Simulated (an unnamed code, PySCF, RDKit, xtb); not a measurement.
# C2H11NO2Si2: ranking a sample of isomers, part 4 of 4

A sample of isomers of C2H11NO2Si2 is drawn. Aim: find which of them has the lowest free energy at 298.15 K, then its properties. The sample is small against all isomers, and the most stable one of this formula need not be in it.

xtb, the unnamed code and PySCF; isolated molecules. The steps go on from the part before.

### Step 14. Electronic excitations (TD-PBE0/def2-SVPD)

An in-house driver calls PySCF's response routines at TD-PBE0/def2-SVPD; it has no typed input.

What it wrote:

```text
coarse grid: 15480 points
cycle   1  E = -865.9310179626  dE =  5.386e-01  |g| = 9.503e-01  |ddm| = 5.917e+00
cycle   2  E = -865.6482770130  dE =  2.827e-01  |g| = 1.521e+00  |ddm| = 3.428e+00
cycle   3  E = -866.1035240832  dE = -4.552e-01  |g| = 1.263e-01  |ddm| = 2.088e+00
cycle   4  E = -866.1060838203  dE = -2.560e-03  |g| = 6.531e-02  |ddm| = 2.749e-01
cycle   5  E = -866.1069741693  dE = -8.903e-04  |g| = 1.303e-02  |ddm| = 8.006e-02
cycle   6  E = -866.1070075122  dE = -3.334e-05  |g| = 4.290e-03  |ddm| = 2.380e-02
cycle   7  E = -866.1070111921  dE = -3.680e-06  |g| = 1.128e-03  |ddm| = 6.238e-03
final grid: 138768 points
cycle   8  E = -866.2239203032  dE = -2.179e-05  |g| = 1.176e-02  |ddm| = 1.061e-01
cycle   9  E = -866.2238847777  dE =  3.553e-05  |g| = 1.795e-02  |ddm| = 3.297e-02
cycle  10  E = -866.2239478804  dE = -6.310e-05  |g| = 1.171e-03  |ddm| = 1.979e-02
cycle  11  E = -866.2239482089  dE = -3.285e-07  |g| = 1.482e-04  |ddm| = 1.590e-03
cycle  12  E = -866.2239482130  dE = -4.163e-09  |g| = 7.034e-05  |ddm| = 3.463e-04
cycle  13  E = -866.2239482140  dE = -9.143e-10  |g| = 2.679e-05  |ddm| = 1.465e-04
converged SCF energy = -866.2239482140

Static polarisability (au): isotropic 90.966, principal 83.230 92.387 97.281

Singlet excitations
state   eV       nm        f      main configurations
  1   6.8506    181.0   0.05935   H->L 0.67, H->L+1 0.23
  2   7.2438    171.2   0.01773   H->L+1 0.58, H->L 0.27
  3   7.4627    166.1   0.00339   H-2->L 0.51, H-1->L 0.27
  4   7.5629    163.9   0.01013   H-1->L 0.65, H-2->L 0.20
  5   7.6538    162.0   0.00292   H->L+3 0.75
  6   7.8122    158.7   0.00333   H-3->L 0.55, H-4->L 0.24
  7   7.8557    157.8   0.01484   H-1->L+1 0.55, H->L+2 0.29
  8   7.8654    157.6   0.01767   H->L+2 0.44, H-1->L+1 0.29, H->L+1 0.09

Triplet excitations (Tamm-Dancoff, eV): 6.4631 6.9730 7.1376
```

The roots found:

```csv
excited state,energy (eV),strength
1,6.851,0.0593
2,7.244,0.0177
3,7.463,0.0034
4,7.563,0.0101
5,7.654,0.0029
6,7.812,0.0033
7,7.856,0.0148
8,7.865,0.0177
```

### Step 15. NMR shieldings (GIAO PBE0/pcSseg-1)

An in-house driver calls PySCF's response routines at GIAO PBE0/pcSseg-1; it has no typed input.

What it wrote:

```text
coarse grid: 15480 points
cycle   1  E = -866.3027826855  dE =  5.911e-01  |g| = 1.006e+00  |ddm| = 3.696e+00
cycle   2  E = -866.0376951288  dE =  2.651e-01  |g| = 1.551e+00  |ddm| = 1.948e+00
cycle   3  E = -866.4834254705  dE = -4.457e-01  |g| = 1.330e-01  |ddm| = 1.365e+00
cycle   4  E = -866.4861266788  dE = -2.701e-03  |g| = 6.428e-02  |ddm| = 1.255e-01
cycle   5  E = -866.4869326948  dE = -8.060e-04  |g| = 1.259e-02  |ddm| = 4.695e-02
cycle   6  E = -866.4869581966  dE = -2.550e-05  |g| = 4.837e-03  |ddm| = 1.151e-02
cycle   7  E = -866.4869626420  dE = -4.445e-06  |g| = 1.005e-03  |ddm| = 3.692e-03
final grid: 138768 points
cycle   8  E = -866.5443825138  dE = -1.693e-05  |g| = 1.286e-02  |ddm| = 2.003e-02
cycle   9  E = -866.5443446481  dE =  3.787e-05  |g| = 1.933e-02  |ddm| = 1.916e-02
cycle  10  E = -866.5444126699  dE = -6.802e-05  |g| = 1.200e-03  |ddm| = 1.226e-02
cycle  11  E = -866.5444129843  dE = -3.144e-07  |g| = 1.827e-04  |ddm| = 1.094e-03
cycle  12  E = -866.5444129906  dE = -6.371e-09  |g| = 6.538e-05  |ddm| = 1.682e-04
cycle  13  E = -866.5444129913  dE = -6.130e-10  |g| = 2.950e-05  |ddm| = 6.112e-05
converged SCF energy = -866.5444129913

GIAO shielding tensors (ppm)
atom      isotropic    diamagn.    paramagn.     s11        s22        s33       span
  0 C      162.757     250.043     -87.286    144.913    160.251    183.107     38.194
  1 C      124.201     242.735    -118.534     93.576    111.863    167.166     73.590
  2 N      234.118     321.756     -87.638    206.256    224.796    271.302     65.046
  3 O      268.899     401.649    -132.750    225.729    275.669    305.298     79.569
  4 O      278.170     401.541    -123.372    240.780    278.457    315.272     74.492
  5 Si     398.424     882.072    -483.648    374.974    394.254    426.043     51.069
  6 Si     393.866     878.667    -484.801    352.992    362.260    466.345    113.353
  7 H       30.294      29.207       1.087     26.592     26.883     37.406     10.815
  8 H       29.835      31.457      -1.622     26.608     27.707     35.191      8.583
  9 H       30.001      33.623      -3.622     25.647     30.134     34.220      8.573
 10 H       27.401      30.468      -3.067     23.341     27.386     31.476      8.135
 11 H       27.506      28.424      -0.918     21.954     27.048     33.515     11.561
 12 H       26.718      28.329      -1.611     23.292     23.853     33.009      9.717
 13 H       30.286      35.074      -4.788     23.521     26.897     40.440     16.918
 14 H       30.377      29.532       0.845     23.912     25.396     41.823     17.911
 15 H       26.223      30.932      -4.709     22.896     25.168     30.604      7.708
 16 H       26.221      27.565      -1.345     22.825     24.500     31.337      8.512
 17 H       26.435      28.021      -1.586     23.277     24.482     31.546      8.269
```

Isotropic shieldings, averaged over atoms that the bond graph makes equivalent (absolute, not shifts):

| atoms | shielding (ppm) |
| --- | --- |
| C1 | 162.8 |
| C2 | 124.2 |
| N3 | 234.1 |
| O4 | 268.9 |
| O5 | 278.2 |
| Si6 | 398.4 |
| Si7 | 393.9 |
| H8, H9, H10 | 30.04 |
| H11, H12 | 27.45 |
| H13 | 26.72 |
| H14, H15 | 30.33 |
| H16, H17, H18 | 26.29 |

### Step 16. The cation at the same geometry (PBE0/def2-SVPD)

input.yaml

```yaml
crystal:
  periodic: [false, false, false]
  atoms:
    - {symbol: C, position_ang: [1.311005, 1.089234, 1.005753]}
    - {symbol: C, position_ang: [0.138691, 0.583755, 1.817343]}
    - {symbol: "N", position_ang: [-1.799372, -1.681079, -0.845409]}
    - {symbol: O, position_ang: [-0.461349, -0.528270, 1.190662]}
    - {symbol: O, position_ang: [-2.181706, 1.011986, -0.157906]}
    - {symbol: Si, position_ang: [-1.919814, -0.530438, 0.411841]}
    - {symbol: Si, position_ang: [-2.105785, 1.709088, -1.663908]}
    - {symbol: H, position_ang: [1.819937, 1.916067, 1.524764]}
    - {symbol: H, position_ang: [2.040033, 0.282016, 0.838974]}
    - {symbol: H, position_ang: [0.974212, 1.454629, 0.023381]}
    - {symbol: H, position_ang: [-0.592845, 1.398675, 1.964679]}
    - {symbol: H, position_ang: [0.477038, 0.265007, 2.818242]}
    - {symbol: H, position_ang: [-3.068954, -0.839398, 1.299077]}
    - {symbol: H, position_ang: [-0.895713, -2.010142, -1.162245]}
    - {symbol: H, position_ang: [-2.552575, -2.312199, -1.084532]}
    - {symbol: H, position_ang: [-0.776047, 1.466739, -2.304056]}
    - {symbol: H, position_ang: [-3.174891, 1.175031, -2.559869]}
    - {symbol: H, position_ang: [-2.297645, 3.177733, -1.496159]}
basis:
  gaussian:
    orbitals: def2-SVPD
total_charge: 1
magnetization:
  spin_polarized: true
  initial_magnetization: 1
hamiltonian:
  xc: {name: PBE0}
```

On the command line:

```
$ dft run input.yaml --threads 4 --pin off --max-ram 7830MiB --events-out events.jsonl --progress --plain --runs-dir runs
```

What it wrote (excerpt; [...] marks lines left out):

```text
Warning: RAYON_NUM_THREADS=4 ignored (pool sized by the plan → 4); use --threads N
[... 2 set-up lines as earlier in the session ...]
[...]
2077 factors; their error is unknown
[...]
mean field -23561.44125382 eV, -865.8669955594 hartree, gradient 1.1e-5 eV, S^2 0.757524; 8 other end points of the search recorded, 0 dependent functions left out
reference -23561.44129906 eV, -865.8669972219 hartree; 37, 36 occupied and 205, 206 virtual orbitals, 2077 factors
Total energy: -23561.44129906 eV, -865.8669972219 hartree
```

It took 43 s on 4 threads of Arm Neoverse V1, shared host; peak memory 1.3 GiB.

Difference from the parent: 9.71 eV.

### Step 17. The anion at the same geometry (PBE0/def2-SVPD)

input.yaml: that of step 16 with these lines changed.

```diff
@@ -5,3 +5,3 @@
     - {symbol: C, position_ang: [0.138691, 0.583755, 1.817343]}
-    - {symbol: "N", position_ang: [-1.799372, -1.681079, -0.845409]}
+    - {symbol: N, position_ang: [-1.799372, -1.681079, -0.845409]}
     - {symbol: O, position_ang: [-0.461349, -0.528270, 1.190662]}
@@ -24,3 +24,7 @@
     orbitals: def2-SVPD
-total_charge: 1
+scf:
+  lower_state_search: "off"
+hamiltonian:
+  xc: {name: PBE0}
+total_charge: -1
 magnetization:
@@ -28,3 +32 @@
   initial_magnetization: 1
-hamiltonian:
-  xc: {name: PBE0}
```

On the command line:

```
$ dft run input.yaml --threads 4 --pin off --max-ram 7830MiB --events-out events.jsonl --progress --plain --runs-dir runs
```

What it wrote (excerpt; [...] marks lines left out):

```text
Warning: RAYON_NUM_THREADS=4 ignored (pool sized by the plan → 4); use --threads N
[... 2 set-up lines as earlier in the session ...]
[...]
2077 factors; their error is unknown
[...]
mean field -23569.69445048 eV, -866.1702949424 hartree, gradient 7.4e-6 eV, S^2 0.750866; 0 other end points of the search recorded, 0 dependent functions left out
reference -23569.69450266 eV, -866.1702968599 hartree; 38, 37 occupied and 204, 205 virtual orbitals, 2077 factors
Total energy: -23569.69450266 eV, -866.1702968599 hartree
Checks for a lower state left out: stability, starts, cluster_reference, orbital_swaps, neighbouring_geometries, increment
```

It took 11 s on 4 threads of Arm Neoverse V1, shared host; peak memory 1 GiB.

Parent less the species with the added electron: -1.46 eV. The extra electron isn't bound at this geometry, so the number measures the basis, not the molecule.

### Step 18. The triplet at the same geometry (PBE0/def2-SVPD)

input.yaml: that of step 17 with these lines changed.

```diff
@@ -5,3 +5,3 @@
     - {symbol: C, position_ang: [0.138691, 0.583755, 1.817343]}
-    - {symbol: N, position_ang: [-1.799372, -1.681079, -0.845409]}
+    - {symbol: "N", position_ang: [-1.799372, -1.681079, -0.845409]}
     - {symbol: O, position_ang: [-0.461349, -0.528270, 1.190662]}
@@ -24,9 +24,6 @@
     orbitals: def2-SVPD
-scf:
-  lower_state_search: "off"
+magnetization:
+  spin_polarized: true
+  initial_magnetization: 2
 hamiltonian:
   xc: {name: PBE0}
-total_charge: -1
-magnetization:
-  spin_polarized: true
-  initial_magnetization: 1
```

On the command line:

```
$ dft run input.yaml --threads 4 --pin off --max-ram 7830MiB --events-out events.jsonl --progress --plain --runs-dir runs
```

What it wrote (excerpt; [...] marks lines left out):

```text
Warning: RAYON_NUM_THREADS=4 ignored (pool sized by the plan → 4); use --threads N
[... 2 set-up lines as earlier in the session ...]
[...]
2077 factors; their error is unknown
[...]
mean field -23564.71002989 eV, -865.9871208644 hartree, gradient 2.4e-5 eV, S^2 2.004153; 4 other end points of the search recorded, 0 dependent functions left out
reference -23564.71008731 eV, -865.9871229746 hartree; 38, 36 occupied and 204, 206 virtual orbitals, 2077 factors
Total energy: -23564.71008731 eV, -865.9871229746 hartree
```

Wall time 20 s (4 threads of Arm Neoverse V1, shared host); peak memory 1.2 GiB.

It lies 6.44 eV above the singlet.

### Step 19. Summary of results

What follows sums up all 4 parts.

```
                                           quantity                                                                    value
                             lowest structure found                                             CCO[Si@H](N)O[SiH3], singlet
                                      next finalist                     CCO[SiH2]O[SiH2]N, singlet, 0.6 kcal/mol higher in G
          share at equilibrium, among the finalists                                                                   73.9 %
                                             funnel  32 starts, 31 minima at GFN2-xTB, 8 screening runs, 3 relaxed, 3 ranked
                     dipole moment (PBE0/def2-SVPD)                                                                   0.88 D
                       HOMO energy (PBE0/def2-SVPD)                                                                 -7.76 eV
                       LUMO energy (PBE0/def2-SVPD)                                                                  0.26 eV
                     HOMO–LUMO gap (PBE0/def2-SVPD)                                                                  8.02 eV
              lowest excitation (TD-PBE0/def2-SVPD)                                                      6.85 eV (f = 0.059)
lowest triplet excitation, same level, Tamm-Dancoff                                                                  6.46 eV
                         vertical ionisation energy                                                                  9.71 eV
                         vertical electron affinity                       -1.46 eV (unbound: the value depends on the basis)
                      vertical triplet less singlet                                                                 +6.44 eV
```

**Reading.** `CCO[Si@H](N)O[SiH3]` comes out lowest. Its margin of 0.6 kcal/mol is inside the likely error of CCSD(T)/def2-SVP + MP2/def2-TZVPP - MP2/def2-SVP with harmonic terms (about 1.5 kcal/mol), so the order of the first two is not settled. HF/STO-3G, r2SCAN-D4/def2-SVP, PBE0-D3(BJ)/def2-SVP, HF/def2-SVP and MP2/def2-SVP already put its bonding pattern lowest among the structures in one piece; GFN2-xTB favours the singlet CN(C)[Si@H](O)O[SiH3] (c193c, not a finalist). 6 minima inside the window were never screened. Lowest found is not proven lowest: the search is finite, and each finalist counts with one conformer. Only 8 drawn patterns were tried, so whole families of isomers are missing, and the result ranks this sample alone. The lowest isomer need not be the one that is made and kept in a bottle, which depends on barriers.
